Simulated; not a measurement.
# An Al vacancy in corundum Al2O3, 119 atoms, charge −3, part 2 of 4

unnamed code, PAW. The steps go on from the part before.

### 3 HSE06 on the final geometry

in.yaml reads:

```yaml
crystal:
  lattice:
    - [9.547862, 0.000000, 0.000000]
    - [-4.773931, 8.268691, 0.000000]
    - [0.000000, 0.000000, 13.013576]
  atoms:
    - { symbol: Al, position: [0.333059, 0.165314, 0.184265] }
    - { symbol: Al, position: [0.332339, 0.666613, 0.184249] }
    - { symbol: Al, position: [0.833254, 0.166386, 0.190508] }
    - { symbol: Al, position: [0.834364, 0.667304, 0.184259] }
    - { symbol: Al, position: [0.168226, 0.333655, 0.020368] }
    - { symbol: Al, position: [0.166571, 0.833054, 0.018721] }
    - { symbol: Al, position: [0.665976, 0.334102, 0.020358] }
    - { symbol: Al, position: [0.665521, 0.831407, 0.020365] }
    - { symbol: Al, position: [0.188608, 0.344318, 0.316333] }
    - { symbol: Al, position: [0.166560, 0.833074, 0.314759] }
    - { symbol: Al, position: [0.655350, 0.343889, 0.316328] }
    - { symbol: Al, position: [0.655754, 0.811048, 0.316340] }
    - { symbol: Al, position: [0.166868, 0.336829, 0.516176] }
    - { symbol: Al, position: [0.166595, 0.833071, 0.517370] }
    - { symbol: Al, position: [0.662839, 0.329565, 0.516170] }
    - { symbol: Al, position: [0.670068, 0.832797, 0.516184] }
    - { symbol: Al, position: [0.997398, 0.001712, 0.352102] }
    - { symbol: Al, position: [0.997908, 0.495194, 0.352106] }
    - { symbol: Al, position: [0.504411, 0.002236, 0.352104] }
    - { symbol: Al, position: [0.999599, 0.000765, 0.149338] }
    - { symbol: Al, position: [0.998872, 0.498409, 0.149335] }
    - { symbol: Al, position: [0.501223, 0.000057, 0.149326] }
    - { symbol: Al, position: [0.499901, 0.499754, 0.164026] }
    - { symbol: Al, position: [0.001607, 0.001427, 0.647641] }
    - { symbol: Al, position: [0.998229, 0.499787, 0.647640] }
    - { symbol: Al, position: [0.499891, 0.998041, 0.647638] }
    - { symbol: Al, position: [0.499927, 0.499759, 0.644459] }
    - { symbol: Al, position: [0.000445, 0.000203, 0.852029] }
    - { symbol: Al, position: [0.999467, 0.499787, 0.852023] }
    - { symbol: Al, position: [0.499857, 0.999208, 0.852026] }
    - { symbol: Al, position: [0.499933, 0.499738, 0.850690] }
    - { symbol: Al, position: [0.334212, 0.166196, 0.683344] }
    - { symbol: Al, position: [0.332097, 0.665433, 0.683346] }
    - { symbol: Al, position: [0.833249, 0.166389, 0.684688] }
    - { symbol: Al, position: [0.833449, 0.667558, 0.683340] }
    - { symbol: Al, position: [0.336709, 0.170945, 0.477356] }
    - { symbol: Al, position: [0.334274, 0.662937, 0.477358] }
    - { symbol: Al, position: [0.833245, 0.166399, 0.480889] }
    - { symbol: Al, position: [0.828698, 0.665348, 0.477351] }
    - { symbol: Al, position: [0.334137, 0.167675, 0.981863] }
    - { symbol: Al, position: [0.333602, 0.665523, 0.981859] }
    - { symbol: Al, position: [0.833237, 0.166420, 0.983363] }
    - { symbol: Al, position: [0.831987, 0.666056, 0.981861] }
    - { symbol: Al, position: [0.166428, 0.333282, 0.814914] }
    - { symbol: Al, position: [0.166557, 0.833070, 0.814738] }
    - { symbol: Al, position: [0.666358, 0.332709, 0.814907] }
    - { symbol: Al, position: [0.666926, 0.833228, 0.814912] }
    - { symbol: O, position: [0.152264, 0.997952, 0.248630] }
    - { symbol: O, position: [0.152003, 0.499578, 0.249156] }
    - { symbol: O, position: [0.652313, 0.996954, 0.250241] }
    - { symbol: O, position: [0.662982, 0.501036, 0.239747] }
    - { symbol: O, position: [0.333519, 0.012527, 0.082288] }
    - { symbol: O, position: [0.333015, 0.514558, 0.081071] }
    - { symbol: O, position: [0.832658, 0.013420, 0.083183] }
    - { symbol: O, position: [0.838520, 0.514741, 0.078655] }
    - { symbol: O, position: [0.002715, 0.154967, 0.250219] }
    - { symbol: O, position: [0.001715, 0.653872, 0.248592] }
    - { symbol: O, position: [0.500099, 0.152019, 0.249112] }
    - { symbol: O, position: [0.498627, 0.661564, 0.239705] }
    - { symbol: O, position: [0.338096, 0.336650, 0.239735] }
    - { symbol: O, position: [0.345724, 0.847367, 0.248613] }
    - { symbol: O, position: [0.844691, 0.347268, 0.250238] }
    - { symbol: O, position: [0.847618, 0.847622, 0.249123] }
    - { symbol: O, position: [0.176304, 0.161128, 0.078635] }
    - { symbol: O, position: [0.179042, 0.666087, 0.082249] }
    - { symbol: O, position: [0.680819, 0.166966, 0.083134] }
    - { symbol: O, position: [0.681585, 0.666598, 0.081046] }
    - { symbol: O, position: [0.180605, 0.013058, 0.583794] }
    - { symbol: O, position: [0.177864, 0.513391, 0.587153] }
    - { symbol: O, position: [0.680895, 0.011753, 0.585285] }
    - { symbol: O, position: [0.681541, 0.513524, 0.584472] }
    - { symbol: O, position: [0.166209, 0.178651, 0.416823] }
    - { symbol: O, position: [0.164755, 0.679943, 0.416653] }
    - { symbol: O, position: [0.668760, 0.176180, 0.418367] }
    - { symbol: O, position: [0.678423, 0.695487, 0.420720] }
    - { symbol: O, position: [0.007562, 0.330881, 0.418333] }
    - { symbol: O, position: [0.015191, 0.834827, 0.416601] }
    - { symbol: O, position: [0.517155, 0.321146, 0.420693] }
    - { symbol: O, position: [0.512474, 0.833420, 0.416790] }
    - { symbol: O, position: [0.013250, 0.180432, 0.916318] }
    - { symbol: O, position: [0.013403, 0.680890, 0.915870] }
    - { symbol: O, position: [0.513485, 0.179455, 0.916005] }
    - { symbol: O, position: [0.513856, 0.680330, 0.915372] }
    - { symbol: O, position: [0.998799, 0.346442, 0.751134] }
    - { symbol: O, position: [0.000429, 0.847072, 0.750800] }
    - { symbol: O, position: [0.499979, 0.346644, 0.750099] }
    - { symbol: O, position: [0.499231, 0.846122, 0.750478] }
    - { symbol: O, position: [0.485125, 0.318081, 0.081052] }
    - { symbol: O, position: [0.484921, 0.823382, 0.078627] }
    - { symbol: O, position: [0.986260, 0.318851, 0.083153] }
    - { symbol: O, position: [0.987155, 0.820614, 0.082271] }
    - { symbol: O, position: [0.486251, 0.164048, 0.587178] }
    - { symbol: O, position: [0.486106, 0.667596, 0.584503] }
    - { symbol: O, position: [0.987868, 0.168697, 0.585297] }
    - { symbol: O, position: [0.986567, 0.667143, 0.583814] }
    - { symbol: O, position: [0.332096, 0.318086, 0.584452] }
    - { symbol: O, position: [0.332547, 0.818999, 0.583779] }
    - { symbol: O, position: [0.830977, 0.318720, 0.585269] }
    - { symbol: O, position: [0.835611, 0.821747, 0.587141] }
    - { symbol: O, position: [0.304201, 0.482557, 0.420708] }
    - { symbol: O, position: [0.319764, 0.984471, 0.416633] }
    - { symbol: O, position: [0.821026, 0.487142, 0.416805] }
    - { symbol: O, position: [0.823444, 0.992097, 0.418346] }
    - { symbol: O, position: [0.319290, 0.333102, 0.915391] }
    - { symbol: O, position: [0.318717, 0.832086, 0.915883] }
    - { symbol: O, position: [0.819184, 0.332397, 0.916330] }
    - { symbol: O, position: [0.820161, 0.833598, 0.916018] }
    - { symbol: O, position: [0.346701, 0.999181, 0.750756] }
    - { symbol: O, position: [0.346753, 0.499644, 0.750059] }
    - { symbol: O, position: [0.847722, 0.000831, 0.751098] }
    - { symbol: O, position: [0.846966, 0.500404, 0.750442] }
    - { symbol: O, position: [0.153560, 0.152716, 0.750458] }
    - { symbol: O, position: [0.152598, 0.652962, 0.750774] }
    - { symbol: O, position: [0.653228, 0.151944, 0.751119] }
    - { symbol: O, position: [0.653026, 0.652939, 0.750074] }
    - { symbol: O, position: [0.166072, 0.486145, 0.915983] }
    - { symbol: O, position: [0.167578, 0.986222, 0.915853] }
    - { symbol: O, position: [0.666572, 0.485774, 0.915356] }
    - { symbol: O, position: [0.667276, 0.986369, 0.916302] }
  symmetry: { detect: false }
kpoints:
  mp_grid: { grid: [1, 1, 1], shift: [0.25, 0.25, 0.25] }
hamiltonian:
  xc: hse06
total_charge: -3
scf:
  occupations: { method: fermi_dirac, width: 0.01 }
output:
  forces: true
  eigenvalues: true
  populations: true
  charged_corrections: { epsilon: 10 }
  eigenstates: { kpoints: [[0.25, 0.25, 0.25]], e_range: [-6.0, 6.0], localisation: true }
```

The run is started by

```bash
dft run in.yaml --threads 4 --pin off --max-ram 42750MiB --runs-dir r --events-out ev --progress --plain --backend cuda --devices 0, --max-vram 37GiB
```

Output:

```text
Pseudopotentials: kind: paw
Functional definition: HSE06
  parameter a = 0.25
  parameter omega = 0.11/bohr
  exchange = pbe_x - a*pbe_x_sr(omega) + a*exact_x_sr(omega)
  correlation = pbe_c
Crystal: 119 atoms, lattice volume = 1027.400 Å³
Basis set: ecut = 420 eV, 20023 PW (Γ), exchange–correlation on 128×128×180 points (8 copies of the dense FFT grid, shifted against one another)
Bands: 407, of which v1, the nominal top of the filled ones, is band 288 counted from 1 (287 counted from 0)
Symmetry: 1 space group operations
k-points: 1
Non-local potential: Al, projectors of the file, l = 0: 2, l = 1: 2, l = 2: 1
Non-local potential: O, projectors of the file, l = 0: 2, l = 1: 2, l = 2: 1
PAW form: soft (Blöchl's): semilocal exchange-correlation on the pseudo side does not see the compensation charge
PAW frozen core: Al, regenerated for the run's functional, and the local potential with it (the file was generated under x = pbe(κ = 0.804, μ = 0.2195149727645171), c = pbe(β = 0.06672455060314922))
PAW frozen core: O, regenerated for the run's functional, and the local potential with it (the file was generated under x = pbe(κ = 0.804, μ = 0.2195149727645171), c = pbe(β = 0.06672455060314922))
PAW one-centre angular grid: Al, 110 points (default); XC on 64 Gauss nodes
PAW one-centre angular grid: O, 110 points (default); XC on 96 Gauss nodes
Initial density: superposition of atomic densities (neutral atoms scaled as one to the charged cell's electrons: chi_scale 0, normalization atom), corrected by the library's trained network
Initial wavefunctions: pseudopotential atomic-orbital guess
Functional: x = pbe(κ = 0.804, μ = 0.2195149727645171), c = pbe(β = 0.06672455060314922), warm-up for x = pbe(κ = 0.804, μ = 0.2195149727645171) + 0.25 (exact − pbe) at short range (hse, ω = 0.20786987370883472 Å⁻¹), c = pbe(β = 0.06672455060314922); HSE06 as pw.x's `hse` composes it (authors' and Libxc's form: `xc: wpbeh`)
SCF iter   1: F=—  HF=-66261.798064 eV  |F-HF|=—  |Δ(HF+E_count)|=         —  Δρ=1.12e-2  dr2=1.17e0  ethr=1.77e-3  ⟨swp⟩=14.0  Hψ=2484  notcnv=0
preconditioner: auto → none  [insulator: Δε(μ)=6.501 eV  Ē_g=17.434 eV  σ=0.010 eV  W_gap=1.00  n_scr=262 (ndim 8)  ℏωp=27.8 eV  f_vac=0.001  D(μ)=0.00/eV (n_scr^D=0)]
iter 2 solved again at ethr=1.34e-5 eV; its pass at ethr=2.03e-4 eV (dr2=7.75e-2 eV) is discarded
SCF iter   2: F=—  HF=-66261.484271 eV  |F-HF|=—  |Δ(HF+E_count)|=   3.14e-1  Δρ=1.74e-3  dr2=7.22e-2  ethr=1.34e-5  ⟨swp⟩=10.0  Hψ=2213  notcnv=0  defer=20
SCF iter   3: F=—  HF=-66261.472886 eV  |F-HF|=—  |Δ(HF+E_count)|=   1.14e-2  Δρ=7.31e-4  dr2=1.13e-2  ethr=1.25e-5  ⟨swp⟩=10.0  Hψ=1269  notcnv=0  defer=15
SCF iter   4: F=-66261.471323 eV  HF=-66261.471374 eV  |F-HF|=5.09e-5  |Δ(HF+E_count)|=   1.51e-3  Δρ=1.48e-4  dr2=1.28e-4  ethr=1.96e-6  ⟨swp⟩=10.0  Hψ=1391  notcnv=0  defer=29
SCF 1 stopped early in 4 iterations: F = -66261.471323 eV  dr2 = 1.28e-4
Initial density: handed on by an earlier stage of this run
Initial wavefunctions: those handed on with the density
Functional: x = pbe(κ = 0.804, μ = 0.2195149727645171) + 0.25 (exact − pbe) at short range (hse, ω = 0.20786987370883472 Å⁻¹), c = pbe(β = 0.06672455060314922); HSE06 as pw.x's `hse` composes it (authors' and Libxc's form: `xc: wpbeh`)
Exchange kernel: α = 0.2500, screened, ω = 0.2079 Å⁻¹, Wigner–Seitz truncation, v(0) = 896.8962 eV·Å³, q-mesh 1×1×1, nearest image of the exchange supercell L = 9.55 Å, pair-density grid 48×48×64, without the augmentation charges, whose exchange is taken in its separable form (sized by the pseudopotential files, 60×60×90 at the most)
Frozen-core exchange: fock
SCF iter   1: F=—  HF=-66277.970729 eV  |F-HF|=—  |Δ(HF+E_count)|=         —  Δρ=7.61e-3  dr2=3.13e-1  ethr=2.22e-7  ⟨swp⟩=19.0  Hψ=2574  notcnv=0
preconditioner: auto → none  [insulator: Δε(μ)=8.137 eV  Ē_g=20.044 eV  σ=0.010 eV  W_gap=1.00  n_scr=262 (ndim 8)  ℏωp=27.8 eV  f_vac=0.001  D(μ)=0.00/eV (n_scr^D=0)]
SCF iter   2: F=—  HF=-66277.852128 eV  |F-HF|=—  |Δ(HF+E_count)|=   1.19e-1  Δρ=3.70e-3  dr2=6.90e-2  ethr=2.22e-7  ⟨swp⟩=6.0  Hψ=1755  notcnv=0
SCF iter   3: F=—  HF=-66278.017227 eV  |F-HF|=—  |Δ(HF+E_count)|=   1.65e-1  Δρ=1.45e-3  dr2=2.61e-2  ethr=2.22e-7  ⟨swp⟩=8.0  Hψ=1736  notcnv=0
SCF iter   4: F=—  HF=-66278.012015 eV  |F-HF|=—  |Δ(HF+E_count)|=   5.21e-3  Δρ=8.81e-4  dr2=9.78e-3  ethr=2.22e-7  ⟨swp⟩=6.0  Hψ=1709  notcnv=0
SCF iter   5: F=—  HF=-66278.009149 eV  |F-HF|=—  |Δ(HF+E_count)|=   2.87e-3  Δρ=1.78e-4  dr2=4.96e-4  ethr=2.22e-7  ⟨swp⟩=6.0  Hψ=1293  notcnv=0
SCF iter   6: F=-66278.010285 eV  HF=-66278.010316 eV  |F-HF|=3.10e-5  |Δ(HF+E_count)|=   1.17e-3  Δρ=7.22e-5  dr2=5.70e-5  ethr=6.68e-8  ⟨swp⟩=9.0  Hψ=1235  notcnv=0
SCF 2 stopped early in 6 iterations: F = -66278.010285 eV  dr2 = 5.70e-5
  Residual-converged pass: ⟨swp⟩=4.0  Hψ=1169  notcnv=0  max |occ|·‖R‖ = 4.3e-6 eV (tolerance 6.7e-6 eV)  dr2=5.72e-5  dr2_onsite=2.65e-6  max |Δocc| = 0.0e0
hybrid outer 1: dexx = +1.902e-1 eV, tail = 3.00e-4 eV
SCF iter   1: F=—  HF=-66278.009466 eV  |F-HF|=—  |Δ(HF+E_count)|=         —  Δρ=5.23e-5  dr2=2.60e-5  ethr=2.61e-7  ⟨swp⟩=14.0  Hψ=1151  notcnv=0
preconditioner: auto → none  [insulator: Δε(μ)=8.107 eV  Ē_g=20.034 eV  σ=0.010 eV  W_gap=1.00  n_scr=262 (ndim 8)  ℏωp=27.8 eV  f_vac=0.001  D(μ)=0.00/eV (n_scr^D=0)]
SCF iter   2: F=—  HF=-66278.009461 eV  |F-HF|=—  |Δ(HF+E_count)|=   4.87e-6  Δρ=1.52e-5  dr2=8.58e-7  ethr=4.01e-9  ⟨swp⟩=4.0  Hψ=919  notcnv=0
SCF iter   3: F=—  HF=-66278.009464 eV  |F-HF|=—  |Δ(HF+E_count)|=   2.17e-6  Δρ=9.19e-6  dr2=5.41e-7  ethr=1.14e-10  ⟨swp⟩=10.0  Hψ=1505  notcnv=0  defer=8
SCF iter   4: F=—  HF=-66278.009464 eV  |F-HF|=—  |Δ(HF+E_count)|=   6.01e-8  Δρ=3.87e-6  dr2=9.35e-8  ethr=9.09e-11  ⟨swp⟩=6.0  Hψ=889  notcnv=0
SCF iter   5: F=-66278.009464 eV  HF=-66278.009464 eV  |F-HF|=3.35e-10  |Δ(HF+E_count)|=   2.36e-8  Δρ=7.35e-7  dr2=6.79e-9  ethr=1.32e-11  ⟨swp⟩=5.0  Hψ=892  notcnv=0
SCF 3 converged in 5 iterations: F = -66278.009464 eV  dr2 = 6.79e-9
  Residual-converged pass: ⟨swp⟩=2.0  Hψ=695  notcnv=0  max |occ|·‖R‖ = 2.2e-6 eV (tolerance 3.4e-6 eV)  dr2=6.78e-9  dr2_onsite=2.10e-10  max |Δocc| = 0.0e0
[... from here the SCF cycle lines were not kept, up to the last twenty ...]
hybrid outer 2: dexx = +2.154e-6 eV, tail = 4.14e-8 eV, Δε = 4.71e-3 eV (about 6.96e-5 eV left of the loop's levels), ΔF = 5.89e-3 eV/Å (tail 4.22e-4)
NSCF: frozen V_eff on 1 k-points
hybrid SCF converged: 2 outer / 11 inner (+4 warm-up), last move |dexx| = 2.15e-6 eV, tail = 4.14e-8 eV
Stability not checked: this state was not tested for a lower state beside it, because the functional holds exact exchange (a hybrid, or Hartree-Fock), whose exchange loop this test does not read (fock_operator; see scf.lower_state_search)
Free energy (F): -66278.009464 eV
Harris-Foulkes:  -66278.009464 eV  (|F-HF|=3.35e-10)
Internal energy: -66278.009464 eV  (E = F + TS)
E sigma→0 (E₀):  -66278.009464 eV
Fermi energy:    11.159588 eV
--- Per-component energies (eV) ---
  E_band       = -359.416041
  E_kinetic    = 14292.109112
  E_local      = -24130.260241  (includes V_loc(G=0)·N_el)
  E_nonlocal   = 3796.418894
  E_hartree    = 8970.742932
  E_xc         = -5921.773989
  E_vxc        = -6689.574641  (∫ρ·V_xc dr)
  E_exx        = -1636.834394  (= α·E_x^exact, valence–valence)
  E_paw        = -33210.470642  (= ΣΔE_a)
  E_vpaw       = -2296.105001  (= ΣTr[D̂ρ^β])
  E_aug_tail   = 0.180939  (compensation charges beyond the density's cutoff)
  E_ewald      = -28434.094737
  E_core_change = -4.027370  (= ΣΔE_core)
  E_smearing   = -0.000000  (= −TS)
  E_closure    = 0.000032  (closes the sum)
  E_deformation_potential = -55.018635  (in the stress; not in F)
  Σ components = -66278.009464   (vs F -66278.009464, Δ=-1.46e-11)
--- Forces (eV/Å), atoms counted from 1 ---
  atom   1  Al    -0.02174049     0.04900585    -0.00075197
  atom   2  Al     0.05319449    -0.00562896     0.00063714
[... 6 atoms left out ...]
  atom   9  Al     0.08114912     0.04186346     0.03877601
[... 2 atoms left out ...]
  atom  12  Al    -0.00362089    -0.09158617     0.03739394
[... 10 atoms left out ...]
  atom  23  Al     0.00136416    -0.00077499     0.13841901
[... 27 atoms left out ...]
  atom  51  O      0.07572715     0.01867352    -0.07707411
[... 7 atoms left out ...]
  atom  59  O     -0.05194021     0.05644789    -0.07496851
  atom  60  O     -0.02099655    -0.07370115    -0.07798172
[... 14 atoms left out ...]
  atom  75  O      0.08853448     0.21035145     0.10285820
[... 2 atoms left out ...]
  atom  78  O      0.13639276    -0.18005720     0.10402241
[... 9 atoms left out ...]
  atom  88  O      0.05806897    -0.06479012    -0.04927041
[... 11 atoms left out ...]
  atom 100  O     -0.22829570    -0.02939097     0.10329642
[... 19 atoms left out ...]
  max |Σ_I F_I| component: 2.30e-4 eV/Å
--- Charged-cell corrections in eV (Makov–Payne, q = -3.000 e, ε = 10.000) ---
  F (periodic)     = -66278.009464  (uncorrected; the corrections below are reported, never added to it)
  E_corr1          = +1.740579  (monopole, q²α_M/2εL)
  F Makov-Payne    = -66276.268885  (F + E_corr1; no measured alignment; for a localised charge, not one spread in a band: unchecked)
--- Band table (eV) ---
  k-point 0: bands = [... 276 lower levels ..., "5.9447", "5.9700", "6.0136", "6.0324", "6.0667", "6.1187", "6.4342", "6.6189", "6.6689", "6.7540", "6.9811", "7.1076", "15.2116", "15.9573", "16.0567", "16.1343", "16.6349", "16.7539", "16.9523", "17.3503", "17.3646", "17.4467", "17.4746", "17.5152", ... 107 higher levels ...]
--- Löwdin populations: 119 sites ---
  site symbol       q [e]
     0     Al      1.6736
     1     Al      1.6736
[... 6 atoms left out ...]
     8     Al      1.6552
[... 2 atoms left out ...]
    11     Al      1.6550
[... 10 atoms left out ...]
    22     Al      1.6693
[... 27 atoms left out ...]
    50      O      6.8790
[... 7 atoms left out ...]
    58      O      6.8789
    59      O      6.8789
[... 14 atoms left out ...]
    74      O      6.8803
[... 2 atoms left out ...]
    77      O      6.8801
[... 21 atoms left out ...]
    99      O      6.8802
[... 19 atoms left out ...]
  spilling = 0.008464 (of n_electrons = 576.000000)
```

Run time: 34 s. Hardware: 1 × NVIDIA H100 80GB HBM3 with 4 threads of AMD EPYC 7R13, shared host; peak host memory 3.3 GiB.

Top filled level 7.108 eV, lowest empty level 15.212 eV: 8.10 eV apart at the single k point (¼, ¼, ¼).

Frontier states and how far they spread:

```
level (eV)  spin  filling  atoms sharing it  main element  its share  largest atom
     -0.49  both     2.00               5.9             O       0.95    O60 (0.30)
     -0.44  both     2.00               6.5             O       0.95    O51 (0.33)
     -0.35  both     2.00              12.3             O       0.95    O51 (0.14)
     -0.13  both     2.00               5.5             O       0.95    O75 (0.31)
      0.00  both     2.00               6.2             O       0.95    O78 (0.31)
      8.10  both     0.00             107.1             O       0.65             –
```

The largest force by HSE06 is 0.25 eV/Å, on O100: the geometry is not this level's minimum.

[end of part 2 of 4]
